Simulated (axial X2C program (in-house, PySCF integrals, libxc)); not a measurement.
**FrH⁺: from the state search to constants**

Aim: find the lowest determinant of FrH⁺, scan the bond at several levels and fit the constants, once spin-free and once with spin–orbit coupling.

Method: all-electron X2C, Fr dyall-cv3z, H dyall-v3z; program: an in-house X2C program for linear molecules on PySCF integrals.

All values are calculated.

## 1. Input

File task.json:

```json
{"zs": [87, 1], "q": 1, "bas": ["dyall-cv3z", "dyall-v3z"], "levels": ["PBE0", "HF", "PBEsol"], "cc": true, "r0": 2.55, "thr": -2.0, "nmax": 90, "npts": 10, "nst": 2, "ntry": 6}
```

Keys: zs atomic numbers; q charge; bas basis sets; levels methods (HF also brings MP2); cc coupled cluster on or off; r0 starting distance in Å; thr threshold in hartree for freezing inner shells (an s shell follows its p shell); nmax most natural virtual spinors; npts points asked for on the curve; nst determinants followed; ntry starts of the search.

On the command line:

```
$ python so2c.py task.json out
```

Spin-free means the one-electron spin-free X2C Hamiltonian; two-component (2c) means X2C with spin–orbit coupling and atomic mean-field two-electron Coulomb and Gaunt terms. Basis: Fr dyall-cv3z contracted to [16s18p12d6f1g], H dyall-v3z contracted to [6s2p1d]; Gaussian nuclei, density fitting. Masses: Fr 223.020 u, H 1.008 u.

Notation: σ, π±, δ± give the projection m of an orbital's angular momentum (0, ±1, ±2), α and β its spin, Λ and M_S the sums; ω is the projection of a spinor's total angular momentum and Ω the sum. Logs are in hartree.

The results follow Hamiltonian by Hamiltonian and level by level.

## 2. Search for the lowest determinant

PBE0 moves the distance from 2.550 Å to 3.590 Å and compares determinants there.

Spin-free determinants:

| ΔE (eV) | state | open shells |
| --- | --- | --- |
| 0.00 | M_S = 1/2, Λ = 0 | beyond closed shells: σα |

Two-component determinants:

```tsv
ΔE (eV)	state	open shells
0.00	Ω = 1/2	excess of +ω over −ω: ω = 1/2
```

## 3. PBE0, spin-free

State followed: M_S = 1/2, Λ = 0 (beyond closed shells: σα). The scan is laid around 3.590 Å, a first estimate of the minimum, and this SCF restarts from the orbitals of the search.

The SCF at the reference distance of 3.590 Å:

```text
spin-free X2C-1e  PBE0
basis functions 198  fitting functions 1021  grid points 5082
iter        total energy     max residual
   1     -24265.667014550     1.24e-05
   2     -24265.667014550     1.05e-05
converged
one-electron -33064.15303481  Coulomb 9224.52320380  exact exchange -108.09496857  xc functional -330.76628666  nuclear repulsion 12.82407169
```

Along the bond, energies from the lowest point:

```csv
R (Å),E (eV),μ (D),HOMO (eV),LUMO (eV),iterations
3.123,0.0166,0.32,-13.70,-5.64,8
3.267,0.0063,0.30,-13.54,-5.46,7
3.375,0.0023,0.28,-13.42,-5.38,6
3.482,0.0004,0.26,-13.30,-5.33,6
3.590,0.0000,0.24,-13.18,-5.29,2
3.716,0.0008,0.22,-13.05,-5.27,7
3.841,0.0023,0.19,-12.92,-5.25,7
4.003,0.0050,0.16,-12.77,-5.24,8
4.200,0.0084,0.13,-12.59,-5.24,6
4.487,0.0131,0.08,-12.37,-5.25,10
```

Dipoles are positive if H is the positive end and refer to the centre of mass.

Outer orbitals at the reference distance:

```tsv
symmetry	occupied	ε (eV)	atomic character
σα	yes	-18.79	100% Fr p
π-α	yes	-18.78	100% Fr p
π+α	yes	-18.78	100% Fr p
π-β	yes	-18.77	100% Fr p
π+β	yes	-18.77	100% Fr p
σβ	yes	-18.77	100% Fr p
σα	yes	-13.18	92% H s, 3% Fr p, 3% Fr d
σβ	no	-5.29	95% Fr s, 4% H s
σα	no	-5.15	97% Fr s
σβ	no	-3.53	70% Fr d, 16% H s, 12% Fr p
π-α	no	-3.37	94% Fr d, 6% Fr p
```

PBE0 fields in the half plane through the axis: z from -2.4 to 5.7 Å across, distance from the axis 0.15 to 2.25 Å upwards; Fr lies at z = 0 and H at z = 3.590 Å; the ELF is damped to zero where the density is low.

log10 density (e/bohr³). Ten even steps from '0' (-5.60 ) to '9' (2.02 ):
```
0112223333322211111111111000
1122333444333222222222221100
1223344444443322222333222110
2233445555544333333333332211
2334455666554433334444433221
2344556666655443344454443221
2344566777665443445555443321
2345567898765544445665543322
```

ELF. Ten even steps from ' ' (0.00 ) to '@' (1.00 ):
```
              ......                                    
        ....::------::..                                
      ..::==++******++==::        ..++##%%##==..        
    ..--++**##########**==..      **@@@@@@@@@@##::      
    ::==**######**######**--    ..@@@@@@@@@@@@@@%%::    
  ..--**####++------++####==    --@@@@@@@@@@@@@@@@**    
  ..==**##**--++**++--**##++..  ++@@@@@@@@@@@@@@@@%%..  
  ::++####++==--++--==++##**..  **@@@@@@@@@@@@@@@@@@::  
```

Re = 3.572 Å, ωe = 157.0 cm⁻¹, ωexe = 26.8 cm⁻¹, Be = 1.317 cm⁻¹, De = 0.028 eV, μ = 0.24 D.

## 4. HF, spin-free

The SCF at the reference distance of 3.590 Å:

```text
spin-free X2C-1e  HF
basis functions 198  fitting functions 1021  grid points 5082
iter        total energy     max residual
   1     -24259.185633587     7.57e-01
   2     -24259.212194711     1.12e-02
   3     -24259.212443166     6.29e-03
   4     -24259.212459868     1.27e-03
   5     -24259.212462481     3.07e-04
   6     -24259.212462611     6.87e-05
   7     -24259.212462623     6.23e-06
   8     -24259.212462623     1.12e-06
converged
one-electron -33063.44592653  Coulomb 9223.88076525  exact exchange -432.47137302  xc functional 0.00000000  nuclear repulsion 12.82407169
```

Re = 3.871 Å, ωe = 114.0 cm⁻¹, ωexe = 36.5 cm⁻¹, Be = 1.121 cm⁻¹, De = 0.013 eV, μ = 0.13 D.

## 5. PBEsol, spin-free

Output at 3.590 Å:

```text
spin-free X2C-1e  PBEsol
basis functions 198  fitting functions 1021  grid points 5082
iter        total energy     max residual
   1     -24259.217121072     1.24e+00
   2     -24259.223225997     1.23e-02
   3     -24259.223272498     4.28e-02
   4     -24259.223362444     5.33e-04
   5     -24259.223363051     8.64e-04
   6     -24259.223363365     2.40e-05
   7     -24259.223363366     1.79e-05
converged
one-electron -33062.96170114  Coulomb 9223.23930124  exact exchange 0.00000000  xc functional -432.32503515  nuclear repulsion 12.82407169
```

Re = 3.384 Å, ωe = 194.4 cm⁻¹, ωexe = 32.2 cm⁻¹, Be = 1.467 cm⁻¹, De = 0.040 eV, μ = 0.34 D.

## 6. MP2 and beyond, spin-free

Correlated methods: 9 electrons correlated (frozen shells, counted by type: Fr 5 s, 4 p, 3 d, 1 f; H none), 229 virtual spinors in MP2, 67 natural virtuals in coupled cluster.

Output of the correlated part at 3.590 Å:

```text
correlated 9  virtual 229  natural virtual 67  E(MP2) -0.135470627  MP2 remainder -0.003246754
iter   CCSD correlation   residual
   1     -0.143307638   5.53e-02
   2     -0.145932205   1.33e-02
   3     -0.145964108   1.85e-03
   4     -0.145971592   3.93e-04
   5     -0.145970984   5.79e-05
   6     -0.145971070   7.12e-06
   7     -0.145971095   9.19e-07
   8     -0.145971093   2.11e-07
(T) -0.003950655  T1 0.0040  D1 0.0068  max T2 0.047
```

T1 in the output is the amplitude norm over the root of the electron number; divide by √2 for the Lee–Taylor value.

MP2: Re = 3.603 Å, ωe = 159.2 cm⁻¹, Be = 1.294 cm⁻¹, De = 0.024 eV.

CCSD: Re = 3.582 Å, ωe = 163.8 cm⁻¹, ωexe = 33.5 cm⁻¹, Be = 1.309 cm⁻¹, De = 0.024 eV. T1 at Re = 0.003 (Lee–Taylor, the printed value over √2).

CCSD(T): Re = 3.573 Å, ωe = 165.1 cm⁻¹, ωexe = 35.3 cm⁻¹, Be = 1.316 cm⁻¹, De = 0.025 eV. T1 at Re = 0.003 (Lee–Taylor, the printed value over √2).

## 7. The spin-free curves together

Energy (eV) of the followed determinant, spin-free, from each level's lowest point:

```csv
R (Å),PBE0,HF,MP2,CCSD,CCSD(T),PBEsol
3.123,0.017,0.041,0.021,n/a,n/a,0.007
3.267,0.006,0.021,0.008,0.008,0.007,0.001
3.375,0.002,0.012,0.003,0.003,0.003,0.000
3.482,0.000,0.006,0.001,0.001,0.000,0.001
3.590,0.000,0.003,0.000,0.000,0.000,0.002
3.716,0.001,0.001,0.000,0.001,0.001,0.005
3.841,0.002,0.000,0.002,0.002,0.002,0.008
4.003,0.005,0.000,0.004,0.005,0.005,0.012
4.200,0.008,0.002,0.008,n/a,n/a,0.017
4.487,0.013,0.004,0.012,n/a,n/a,0.022
```

## 8. PBE0, 2c

State followed: Ω = 1/2 (excess of +ω over −ω: ω = 1/2). The scan is laid around 3.590 Å, a first estimate of the minimum, and this SCF restarts from the orbitals of the search.

Output at 3.590 Å:

```text
two-component X2C + atomic mean field  PBE0
basis functions 198  fitting functions 1021  grid points 5082
iter        total energy     max residual
   1     -24280.961970077     8.70e-05
   2     -24280.961970077     4.89e-06
converged
one-electron -33052.94873947  Coulomb 9223.23541377  exact exchange -108.12173675  xc functional -330.97784939  nuclear repulsion 12.82407169  atomic mean-field constant -24.97312992
```

Along the bond, energies from the lowest point:

```csv
R (Å),E (eV),μ (D),HOMO (eV),LUMO (eV),iterations
3.123,0.0153,0.32,-13.69,-5.71,8
3.267,0.0056,0.30,-13.53,-5.52,6
3.375,0.0019,0.28,-13.41,-5.43,6
3.482,0.0002,0.26,-13.29,-5.37,6
3.590,0.0000,0.24,-13.18,-5.33,2
3.716,0.0009,0.22,-13.05,-5.30,7
3.841,0.0026,0.19,-12.92,-5.29,7
4.003,0.0053,0.16,-12.77,-5.28,8
4.200,0.0088,0.13,-12.60,-5.27,6
4.487,0.0135,0.08,-12.37,-5.28,10
```

Dipoles are positive if H is the positive end and refer to the centre of mass.

Outer spinors at the reference distance:

```
   ω  occupied  ε (eV)             atomic character     λ mixture
 1/2       yes  -22.15                    100% Fr p  67% π, 33% σ
-1/2       yes  -22.14                    100% Fr p  67% π, 33% σ
 1/2       yes  -17.43                    100% Fr p  67% σ, 33% π
 3/2       yes  -17.42                    100% Fr p        100% π
-3/2       yes  -17.42                    100% Fr p        100% π
-1/2       yes  -17.41                    100% Fr p  67% σ, 33% π
 1/2       yes  -13.18    92% H s, 3% Fr p, 3% Fr d        100% σ
-1/2        no   -5.33             94% Fr s, 5% H s        100% σ
 1/2        no   -5.18                     97% Fr s        100% σ
-1/2        no   -3.65  59% Fr d, 22% Fr p, 16% H s  87% σ, 13% π
 3/2        no   -3.41                     98% Fr d  65% π, 35% δ
```

PBE0 fields in the half plane through the axis: z from -2.4 to 5.7 Å across, distance from the axis 0.15 to 2.25 Å upwards; Fr lies at z = 0 and H at z = 3.590 Å; the ELF is damped to zero where the density is low.

log10 density (e/bohr³). Ten even steps from ' ' (-5.60 ) to '@' (2.02 ):
```
  ....::::::----------::::::......................      
....::::------======------::::::::::::::::::::::....    
..::::----==============----::::::::::------::::::....  
::::----====++++++++++====----------------------::::....
::----====++++******++++====--------==========----::::..
::--====++++**********++++====----======++======--::::..
::--====++****######****++====--====++++++++++==----::..
::--==++++**##%%@@%%##**++++========++****++++==----::::
```

ELF. Ten even steps from '0' (0.00 ) to '9' (1.00 ):
```
0000000111000000000000000000
0000112333210000000000000000
0001245565542000015787410000
0013467777764100059999972000
0024677666776300199999998200
0135775333577400399999999600
0146763565367510599999999810
0246754353457610699999999920
```

Re = 3.556 Å, ωe = 158.4 cm⁻¹, ωexe = 26.7 cm⁻¹, Be = 1.329 cm⁻¹, De = 0.028 eV, μ = 0.25 D.

## 9. HF, 2c

The SCF at the reference distance of 3.590 Å:

```text
two-component X2C + atomic mean field  HF
basis functions 198  fitting functions 1021  grid points 5082
iter        total energy     max residual
   1     -24274.349330955     1.23e+00
   2     -24274.376062992     1.11e-02
   3     -24274.376317086     1.02e-02
   4     -24274.376334240     1.38e-03
   5     -24274.376336954     5.57e-04
   6     -24274.376337086     7.22e-05
   7     -24274.376337098     1.25e-05
   8     -24274.376337098     1.30e-06
converged
one-electron -33052.26025011  Coulomb 9222.60967841  exact exchange -432.57670717  xc functional 0.00000000  nuclear repulsion 12.82407169  atomic mean-field constant -24.97312992
```

Re = 3.874 Å, ωe = 113.3 cm⁻¹, ωexe = 36.3 cm⁻¹, Be = 1.12 cm⁻¹, De = 0.013 eV, μ = 0.13 D.

## 10. PBEsol, 2c

The SCF at the reference distance of 3.590 Å:

```text
two-component X2C + atomic mean field  PBEsol
basis functions 198  fitting functions 1021  grid points 5082
iter        total energy     max residual
   1     -24274.557909733     1.24e+00
   2     -24274.563980809     1.20e-02
   3     -24274.564026823     4.31e-02
   4     -24274.564118013     5.36e-04
   5     -24274.564118605     8.38e-04
   6     -24274.564118908     2.38e-05
   7     -24274.564118909     1.69e-05
converged
one-electron -33051.74314997  Coulomb 9221.93774734  exact exchange 0.00000000  xc functional -432.60965805  nuclear repulsion 12.82407169  atomic mean-field constant -24.97312992
```

Re = 3.359 Å, ωe = 199.4 cm⁻¹, ωexe = 32.4 cm⁻¹, Be = 1.489 cm⁻¹, De = 0.042 eV, μ = 0.34 D.

## 11. Correlated methods, 2c

Correlated methods: 9 electrons correlated (frozen shells, counted by type: Fr 5 s, 4 p, 3 d, 1 f; H none), 229 virtual spinors in MP2, 67 natural virtuals in coupled cluster.

Output of the correlated part at 3.590 Å:

```text
correlated 9  virtual 229  natural virtual 67  E(MP2) -0.132883292  MP2 remainder -0.003377828
iter   CCSD correlation   residual
   1     -0.140374151   5.40e-02
   2     -0.142894678   1.28e-02
   3     -0.142923751   1.77e-03
   4     -0.142929965   3.73e-04
   5     -0.142929227   5.66e-05
   6     -0.142929306   7.07e-06
   7     -0.142929326   9.64e-07
   8     -0.142929323   2.10e-07
(T) -0.003705405  T1 0.0038  D1 0.0065  max T2 0.051
```

MP2: Re = 3.600 Å, ωe = 158.9 cm⁻¹, Be = 1.296 cm⁻¹, De = 0.024 eV.

CCSD: Re = 3.578 Å, ωe = 163.7 cm⁻¹, ωexe = 33.3 cm⁻¹, Be = 1.313 cm⁻¹, De = 0.025 eV. T1 at Re = 0.003 (Lee–Taylor, the printed value over √2).

CCSD(T): Re = 3.569 Å, ωe = 164.9 cm⁻¹, ωexe = 35 cm⁻¹, Be = 1.319 cm⁻¹, De = 0.025 eV. T1 at Re = 0.003 (Lee–Taylor, the printed value over √2).

## 12. The 2c curves together

Energy (eV) of the followed determinant, 2c, from each level's lowest point:

```csv
R (Å),PBE0,HF,MP2,CCSD,CCSD(T),PBEsol
3.123,0.015,0.041,0.021,n/a,n/a,0.006
3.267,0.006,0.021,0.008,0.007,0.007,0.001
3.375,0.002,0.012,0.003,0.003,0.002,0.000
3.482,0.000,0.006,0.001,0.001,0.000,0.001
3.590,0.000,0.003,0.000,0.000,0.000,0.003
3.716,0.001,0.001,0.001,0.001,0.001,0.006
3.841,0.003,0.000,0.002,0.002,0.003,0.009
4.003,0.005,0.000,0.004,0.005,0.005,0.013
4.200,0.009,0.002,0.008,n/a,n/a,0.018
4.487,0.014,0.004,0.012,n/a,n/a,0.024
```

Time for the job: 86 s (1 thread of AMD EPYC 7B13 (Zen 3), shared host); peak memory 0.45 GiB.

## 13. Results

Lowest determinant that the search found at its distance, spin-free: M_S = 1/2, Λ = 0 (beyond closed shells: σα).

Lowest determinant that the search found at its distance, 2c: Ω = 1/2 (excess of +ω over −ω: ω = 1/2).

| Hamiltonian | level | Re (Å) | ωe (cm⁻¹) | De (eV) | μ (D) |
| --- | --- | --- | --- | --- | --- |
| spin-free | PBE0 | 3.572 | 157.0 | 0.028 | 0.24 |
| spin-free | HF | 3.871 | 114.0 | 0.013 | 0.13 |
| spin-free | MP2 | 3.603 | 159.2 | 0.024 | n/a |
| spin-free | CCSD | 3.582 | 163.8 | 0.024 | n/a |
| spin-free | CCSD(T) | 3.573 | 165.1 | 0.025 | n/a |
| spin-free | PBEsol | 3.384 | 194.4 | 0.040 | 0.34 |
| 2c | PBE0 | 3.556 | 158.4 | 0.028 | 0.25 |
| 2c | HF | 3.874 | 113.3 | 0.013 | 0.13 |
| 2c | MP2 | 3.600 | 158.9 | 0.024 | n/a |
| 2c | CCSD | 3.578 | 163.7 | 0.025 | n/a |
| 2c | CCSD(T) | 3.569 | 164.9 | 0.025 | n/a |
| 2c | PBEsol | 3.359 | 199.4 | 0.042 | 0.34 |

Dipoles are positive if H is the positive end and refer to the centre of mass.

Time per point (s) on 1 thread of AMD EPYC 7B13 (Zen 3), shared host (2c runs; CCSD comes with the CCSD(T) run); the times are rough: PBE0 0.59, HF 0.5, MP2 0.61, CCSD(T) 1.8, PBEsol 0.27.

**Reading.** At CCSD(T), going from spin-free to two-component changes Re by -4 mÅ, ωe by -0.1 %; the spin-free picture holds up (part of it comes from the scalar share of the two-electron terms). De moves by 0.00 eV; both De rest on single-determinant atoms, which can miss part of an open shell's spin–orbit lowering.

De refers to Fr+ + H, each in the lowest determinant found, which need not be this curve's own limit. Each curve is one determinant whose occupation by symmetry is held fixed; it was picked as the lowest of a PBE0 search that is not exhaustive. Dissociation energies refer to the lowest single-determinant-based atoms at the same level and basis. Density functionals use the spin component along the axis (collinear). Coupled cluster ran in a truncated set of natural virtual spinors; the MP2 energy of the rest was added.
